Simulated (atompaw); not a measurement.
# Zinc: generating and testing a PAW (atompaw) potential

Aim: build the potential from the settings below, then test how well it stands in for the atom: scattering, ghost states and the plane-wave cutoff that it needs.

The numbers are computed with atompaw 4.2.0.5 (LDA (PW92), non-relativistic, spin-unpolarised reference atom).

**1. Starting point**

The settings as typed:

```
element                 : zinc (Zn, Z = 30)
type                    : PAW
frozen core             : [Ar]
valence charge          : 12
reference configuration : 3d10 4s2 4p0
partial waves           : 4s (bound): rc 2.35 bohr; 4s channel at 0.05 Ry: rc 2.35 bohr; 4p (bound, empty): rc 2.20 bohr; 4p channel at 0.75 Ry: rc 2.20 bohr; 3d (bound): rc 1.60 bohr; 3d channel at 2.75 Ry: rc 1.60 bohr
local potential         : vpsmatchnc scheme with l = 3 at -0.5 Ry, radius 1.85 bohr
core correction         : smooth core density matched at 1.85 bohr
augmentation charge     : sinc compensation charge, radius 2.05 bohr; PAW radius 2.35 bohr; waves and projectors: custom rrkj gramschmidtortho
```

The nodes and maxima of the atom's own shells, from an earlier all-electron run, set the scale for the radii.

All-electron outer shells of the reference configuration (LDA (PW92), non-relativistic, ld1.x):

| shell | level (eV) | outermost node (bohr) | outermost maximum (bohr) |
| --- | --- | --- | --- |
| 3s | -124.43 | 0.28 | 0.60 |
| 3p | -82.24 | 0.25 | 0.60 |
| 3d | -10.85 | – | 0.56 |
| 4s | -6.06 | 0.86 | 2.11 |
| 4p | -1.27 | 0.93 | 3.04 |

**2. Generating the potential**

Input file Zn.input:

```
Zn 30
LDA-PW loggrid 1500 logderivrange -3 5 201
4 4 3 0 0 0
4 1 0
0 0 0
c
c
c
v
c
c
v
v
2
2.35 2.05 1.85 1.85
y
0.05
n
y
0.75
n
y
2.75
n
custom rrkj gramschmidtortho sinc
3 -0.5 vpsmatchnc
2.35
2.35
2.20
2.20
1.60
1.60
PWSCFOUT
UPFDX 0.0125d0 UPFXMIN -7.d0 UPFZMESH 30.d0
END
```

Started as:

```console
$ atompaw < Zn.input > Zn.log
```

The output, the file Zn (summary file):

```text
 Completed calculations for Zn (AE)

 Exchange-correlation type: LDA, Perdew-Wang correlation

 Radial integration grid is logarithmic 
 r0 =   2.7940573E-04 h =   8.3821719E-03   n =      1500 rmax =   8.0000000E+01

 Non-relativistic calculation

 AEatom converged in  47 iterations
   nz     =  30.00
   delta  =       8.631186935264E-19

 All Electron Orbital energies:         
  n  l      occupancy      energy
  1  0      2.0000000E+00 -6.8993968E+02
  2  0      2.0000000E+00 -8.3062525E+01
  3  0      2.0000000E+00 -9.1457293E+00
  4  0      2.0000000E+00 -4.4546837E-01
  2  1      6.0000000E+00 -7.3297435E+01
  3  1      6.0000000E+00 -6.0443750E+00
  4  1      0.0000000E+00 -9.3728791E-02
  3  2      1.0000000E+01 -7.9756332E-01

 Total energy
   Total                    :    -3553.12293234630897

 ---
 Completed calculations for Zn (SC)

 Exchange-correlation type: LDA, Perdew-Wang correlation

 Radial integration grid is logarithmic 
 r0 =   2.7940573E-04 h =   8.3821719E-03   n =      1500 rmax =   8.0000000E+01

 Non-relativistic calculation

 SCatom converged in   1 iterations
   nz     =  30.00
   delta  =       2.766915118825E-20

 Valence Electron Orbital energies:         
  n  l      occupancy      energy
   4  0      2.0000000E+00 -4.4546837E-01
   4  1      0.0000000E+00 -9.3728791E-02
   3  2      1.0000000E+01 -7.9756332E-01

 Total energy
   Total                    :    -3553.12293234646313
   Valence                  :     -237.62683213401962

 PAW parameters: 
       lmax =            2
         rc =    2.3664710904572814     
        irc =         1080
   rc_shape =    2.0521434842839721     
    rc_vloc =    1.8557415584196102     
    rc_core =    1.8557415584196102     
   Vloc: VPS match (norm-conservation) with l= 3;e=  -5.0000E-01
   Projector type: RRKJ pseudization + Gram-Schmidt ortho.
   Sinc^2 compensation charge shape zeroed at   2.0521E+00

 Number of basis functions     6
 No.   n  nodes  l      Energy         Cp coeff         Occ
  1    4    3    0   -0.4454684E+00  0.1000000E+01  0.2000000E+01
  2  999    4    0    0.5000000E-01  0.1155486E-02  0.0000000E+00
  3    4    2    1   -0.9372879E-01  0.1000000E+01  0.0000000E+00
  4  999    3    1    0.7500000E+00  0.5733035E-02  0.0000000E+00
  5    3    0    2   -0.7975633E+00  0.1000000E+01  0.1000000E+02
  6  999    1    2    0.2750000E+01 -0.2547672E-01  0.0000000E+00

 Eigenvalues of overlap operator (in the basis of projectors):
    1        4.03133007E-02
    2        2.99958648E-01
    3        1.07770979E+00
    4        3.17749763E+00
    5        1.51198734E+01
    6        7.04600144E+04

 Orbital leakage outside PAW augmentation regions
   orb  is_core?  %out_of_sphere
   1 0    T          -0.00
   2 0    T           0.00
   3 0    T           0.01
   4 0    F          55.36
   2 1    T          -0.00
   3 1    T           0.03
   4 1    F          83.86
   3 2    F           2.28

 Summary of PAW energies
   Total valence energy     :   -237.62683135089952
   Smooth energy            :     17.17288737376139
   One center               :   -254.79971872466092
   Smooth kinetic           :     27.48905298626308
   Vloc energy              :     -8.78277644817343
   Smooth exch-corr         :     -5.58198498632351
   One-center xc            :   -130.70816010342344
```

Wall time 0.94 s (1 thread, shared host).

All-electron and pseudo partial waves u(r) = r·R(r), from the program's wave files:

| r (bohr) | 4p AE | 4p PS |
| --- | --- | --- |
| 0.090 | 0.0905 | 0.0016 |
| 0.181 | 0.0674 | 0.0066 |
| 0.271 | -0.0277 | 0.0147 |
| 0.362 | -0.1124 | 0.0259 |
| 0.452 | -0.1577 | 0.0397 |
| 0.542 | -0.1658 | 0.0561 |
| 0.633 | -0.1463 | 0.0749 |
| 0.723 | -0.1099 | 0.0954 |
| 0.813 | -0.0641 | 0.1174 |
| 0.904 | -0.0137 | 0.1409 |
| 0.994 | 0.0370 | 0.1650 |
| 1.085 | 0.0869 | 0.1899 |
| 1.175 | 0.1338 | 0.2148 |
| 1.265 | 0.1776 | 0.2396 |
| 1.356 | 0.2184 | 0.2643 |
| 1.446 | 0.2553 | 0.2882 |
| 1.537 | 0.2891 | 0.3117 |
| 1.627 | 0.3193 | 0.3340 |
| 1.717 | 0.3464 | 0.3553 |
| 1.808 | 0.3708 | 0.3757 |
| 1.898 | 0.3923 | 0.3946 |
| 1.988 | 0.4112 | 0.4120 |
| 2.079 | 0.4279 | 0.4281 |
| 2.169 | 0.4423 | 0.4423 |
| 2.260 | 0.4548 | 0.4548 |
| 2.350 | 0.4653 | 0.4653 |

**3. Scattering by logarithmic derivatives**

Taken from the files of the generation run. The phase is arctan(r·u′/u) with u = r·R, unwrapped, with energies in Ry. A pole is an energy at which the radial function vanishes at the test radius. The pseudo phase is shifted by a multiple of π to meet the all-electron one at the reference energy. Levels narrower than the energy grid can be missing from the poles. The last column is the largest difference on the grid between −1 and +1 Ry.

```tsv
channel	radius (bohr)	reference (Ry)	poles AE	poles PS	window around the reference with phases within 0.05 rad (Ry)	largest difference near zero (rad)
s	2.37	-0.45	1.60	1.60	the whole range	0.000
p	2.37	-0.09	2.73	2.71	below 4.6	0.000
d	2.37	-0.80	-0.70, 4.82	-0.70, 4.80	the whole range	0.001
```

Phases (rad) along the scan:

| E (Ry) | d AE | d PS | s AE | s PS |
| --- | --- | --- | --- | --- |
| -3.00 | 1.337 | 1.337 | 1.270 | 1.272 |
| -2.52 | 1.316 | 1.316 | 1.226 | 1.227 |
| -2.04 | 1.287 | 1.287 | 1.158 | 1.159 |
| -1.56 | 1.237 | 1.236 | 1.037 | 1.038 |
| -1.08 | 1.057 | 1.057 | 0.770 | 0.770 |
| -0.60 | -1.698 | -1.698 | 0.034 | 0.034 |
| -0.12 | -1.878 | -1.879 | -0.910 | -0.910 |
| 0.36 | -1.987 | -1.987 | -1.287 | -1.287 |
| 0.84 | -2.142 | -2.143 | -1.445 | -1.445 |
| 1.32 | -2.451 | -2.453 | -1.534 | -1.534 |
| 1.80 | -3.151 | -3.153 | -1.594 | -1.594 |
| 2.28 | -3.945 | -3.946 | -1.643 | -1.643 |
| 2.76 | -4.318 | -4.318 | -1.688 | -1.688 |
| 3.24 | -4.490 | -4.490 | -1.736 | -1.736 |
| 3.72 | -4.587 | -4.587 | -1.793 | -1.794 |
| 4.20 | -4.651 | -4.652 | -1.871 | -1.875 |
| 4.68 | -4.700 | -4.702 | -1.996 | -2.011 |

**4. Cutoff and ghost test in a Bessel basis**

This step uses the generator's waves and projectors in a separate script. Basis: spherical Bessel functions vanishing at 20 bohr, q² up to the cutoff; potential fixed at the reference.

All-electron valence levels (Ry): 4s -0.4455, 4p -0.0937, 3d -0.7976. The lowest levels of each channel (Ry) by cutoff; the last column sums, over occupied levels, occupation times the distance from the level at 400 Ry. A positive value at high cutoff is not a bound level.

| cutoff (Ry) | s #1 | s #2 | p #1 | d #1 | f #1 | Σ f·Δε (mRy) |
| --- | --- | --- | --- | --- | --- | --- |
| 8 | -0.4455 | 0.0078 | -0.0937 | 0.0668 | 0.1149 | 8643.5 |
| 12 | -0.4455 | 0.0078 | -0.0937 | 0.0668 | 0.1149 | 8643.4 |
| 21 | -1.7994 | -0.4455 | -0.0937 | 0.0664 | 0.1149 | 8639.2 |
| 30 | -3.2318 | -0.4455 | -0.0937 | -0.7236 | 0.1149 | 739.8 |
| 40 | -3.8331 | -0.4455 | -0.0937 | -0.7964 | 0.1149 | 11.1 |
| 50 | -3.9812 | -0.4455 | -0.0937 | -0.7967 | 0.1149 | 8.0 |
| 70 | -4.0276 | -0.4455 | -0.0937 | -0.7975 | 0.1149 | 0.7 |
| 90 | -4.0313 | -0.4455 | -0.0937 | -0.7975 | 0.1149 | 0.4 |
| 400 | -4.0318 | -0.4455 | -0.0937 | -0.7975 | 0.1149 | 0.0 |

The sum stays within 10 mRy from 50 Ry and within 1 mRy from 70 Ry. The sum leaves out empty levels, which can need more. Ghost test: ghost state, bound below the all-electron valence or empty levels of the same l: s at -54.9 eV.

**5. Summary of results**

```
                                                quantity                     value
               cutoffs for 10 and 1 mRy, occupied levels           50 Ry and 70 Ry
                                            bound ghosts            s at -54.86 eV
largest phase difference near zero energy, channels read                 0.001 rad
         lowest eigenvalue of the overlap (Bessel basis)                 0.202 (s)
        share of valence orbitals outside the PAW sphere  4s 55 %, 4p 84 %, 3d 2 %
                                                UPF file                   written
```

In words: It has a bound ghost (s), a state that the atom doesn't have, and that rules the file out. The potential is of middling hardness: the looser tolerance needs 50 Ry. The slowest occupied level is 3d: taken alone it needs 50 Ry to come within 1 mRy, against 6 Ry or less for 4s. Near zero energy the phases of the channels with partial waves agree within 0.001 rad.
